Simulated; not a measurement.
**CH3FOSi (SMILES CO[Si]F) at B3LYP/6-31G(d) (Cartesian functions)**

What is the vertical electron affinity of CH3FOSi at B3LYP/6-31G* (Cartesian functions)? 

Program for the calculation: unnamed code.

52 further runs of the same task are left out: 52 set aside as unsound or not needed.

### Step 1. Starting point

The species is CH3FOSi (7 atoms), meant as a singlet with charge 0. SMILES: `CO[Si]F`. The shape is that of a PBE0-D4/def2-TZVP optimisation. This is one conformer, not always the lowest.

Bond lengths: C1–O2 1.415 Å, O2–Si3 1.628 Å, Si3–F4 1.622 Å, C1–H5 1.092 Å, C1–H6 1.092 Å, C1–H7 1.092 Å. Angles: C1–O2–Si3 132.8°, O2–Si3–F4 102.4°, O2–C1–H5 111.5°, O2–C1–H6 108.9°, O2–C1–H7 108.9°, H5–C1–H6 109.4°, H5–C1–H7 109.4°, H6–C1–H7 108.7°.

### Step 2. The energy at B3LYP/6-31G(d) (Cartesian functions)

The input, run.yaml:

```yaml
basis:
  gaussian:
    orbitals: "6-31G*"
crystal:
  periodic: [false, false, false]
  atoms:
    - {symbol: C, position_ang: [-0.503600, 0.227100, 0.591000]}
    - {symbol: O, position_ang: [0.658100, 0.670200, -0.085400]}
    - {symbol: Si, position_ang: [1.551000, 0.028500, -1.285700]}
    - {symbol: F, position_ang: [0.775300, -1.362500, -1.591300]}
    - {symbol: H, position_ang: [-0.842000, -0.740100, 0.213800]}
    - {symbol: H, position_ang: [-0.282000, 0.142900, 1.656600]}
    - {symbol: H, position_ang: [-1.295700, 0.965900, 0.455500]}
output: {orbitals: {seedname: orbitals}}
accuracy: high
hamiltonian:
  xc: {name: B3LYP}
```

Started as:

```
$ dft run run.yaml --threads 1 --pin off --max-ram 2610MiB --events-out events.jsonl --progress --plain --runs-dir runs
```

Output:

```text
Warning: RAYON_NUM_THREADS=1 ignored (pool sized by the plan → 1); use --threads N
Functional definition: B3LYP
  name "B3LYP"
  parameter a0 = 0.2
  parameter ax = 0.72
  parameter ac = 0.81
  exchange = (1 - a0 - ax)*slater_x + ax*b88_x + a0*exact_x
  correlation = (1 - ac)*vwn_rpa_c + ac*lyp_c
1505 factors; integrals over basis functions are off by at most 3.5e-9 eV
mean field evaluation 1: about -13723.3056 eV, gradient 5.6e1 eV
mean field evaluation 2: about -13707.2602 eV, gradient 1.1e2 eV
mean field evaluation 4: about -13728.8043 eV, gradient 6.5e0 eV
mean field evaluation 8: about -13728.9754 eV, gradient 9.7e-2 eV
mean field evaluation 16: about -13728.9754 eV, gradient 7.2e-6 eV
mean field -13728.97540143 eV, -504.5305401687 hartree, gradient 7.8e-8 eV, S^2 0.000000; 0 other end points of the search recorded, 0 dependent functions left out
reference -13728.97543433 eV, -504.5305413780 hartree; 20, 20 occupied and 50, 50 virtual orbitals, 1505 factors
Total energy: -13728.97543433 eV, -504.5305413780 hartree
```

It took 5.1 s on 1 thread of Arm Neoverse V1, shared host; peak memory 0.2 GiB.

### Step 3. The doublet anion, same level

The input, job.yaml:

```yaml
basis:
  gaussian: {orbitals: "6-31G*"}
crystal:
  periodic: [false, false, false]
  atoms:
    - symbol: C
      position_ang: [-0.503600, 0.227100, 0.591000]
    - symbol: O
      position_ang: [0.658100, 0.670200, -0.085400]
    - symbol: Si
      position_ang: [1.551000, 0.028500, -1.285700]
    - symbol: F
      position_ang: [0.775300, -1.362500, -1.591300]
    - symbol: H
      position_ang: [-0.842000, -0.740100, 0.213800]
    - symbol: H
      position_ang: [-0.282000, 0.142900, 1.656600]
    - symbol: H
      position_ang: [-1.295700, 0.965900, 0.455500]
total_charge: -1
magnetization: {spin_polarized: true, initial_magnetization: 1}
hamiltonian: {xc: {name: B3LYP}}
accuracy: high
output: {orbitals: {seedname: orbitals}}
```

Started as:

```
$ dft run job.yaml --threads 1 --pin off --max-ram 2610MiB --events-out events.jsonl --progress --plain --runs-dir runs
```

Output:

```text
Warning: RAYON_NUM_THREADS=1 ignored (pool sized by the plan → 1); use --threads N
Functional definition: B3LYP
  name "B3LYP"
  parameter a0 = 0.2
  parameter ax = 0.72
  parameter ac = 0.81
  exchange = (1 - a0 - ax)*slater_x + ax*b88_x + a0*exact_x
  correlation = (1 - ac)*vwn_rpa_c + ac*lyp_c
1506 factors; integrals over basis functions are off by at most 3.4e-9 eV
mean field evaluation 1: about -13727.0037 eV, gradient 1.4e1 eV
mean field evaluation 2: about -13726.7875 eV, gradient 1.7e1 eV
mean field evaluation 4: about -13727.8936 eV, gradient 6.4e-1 eV
mean field evaluation 8: about -13728.0098 eV, gradient 1.0e-1 eV
mean field evaluation 16: about -13728.0099 eV, gradient 1.0e-4 eV
mean field -13728.00987236 eV, -504.4950576298 hartree, gradient 3.6e-8 eV, S^2 0.753627; 0 other end points of the search recorded, 0 dependent functions left out
reference -13728.00990729 eV, -504.4950589134 hartree; 21, 20 occupied and 49, 50 virtual orbitals, 1506 factors
Total energy: -13728.00990729 eV, -504.4950589134 hartree
```

Run time: 10 s. Hardware: 1 thread of Arm Neoverse V1, shared host; peak memory 0.29 GiB.

### Step 4. Summary of results

At B3LYP/6-31G* (Cartesian functions):

| quantity | value |
| --- | --- |
| singlet CH3FOSi: total energy | -504.53054 Eh |
| singlet CH3FOSi: HOMO energy | -7.20 eV |
| singlet CH3FOSi: LUMO energy | -1.36 eV |
| singlet CH3FOSi: HOMO–LUMO gap | 5.84 eV |
| doublet anion: total energy | -504.49506 Eh |
| doublet anion: HOMO energy (highest over α and β) | 3.32 eV |
| doublet anion: LUMO energy (lowest over α and β) | 5.69 eV |
| doublet anion: ⟨S²⟩ | 0.754 |
| vertical electron affinity (to the doublet anion) | -0.966 eV |

The anion lies 0.97 eV (93.2 kJ/mol) above the neutral: the electron isn't bound at this level, and such a value depends on the basis. Without diffuse functions anions come out too high. The HOMO (doublet anion) lies at positive energy, 3.32 eV; only total energies tell whether the electron is bound.
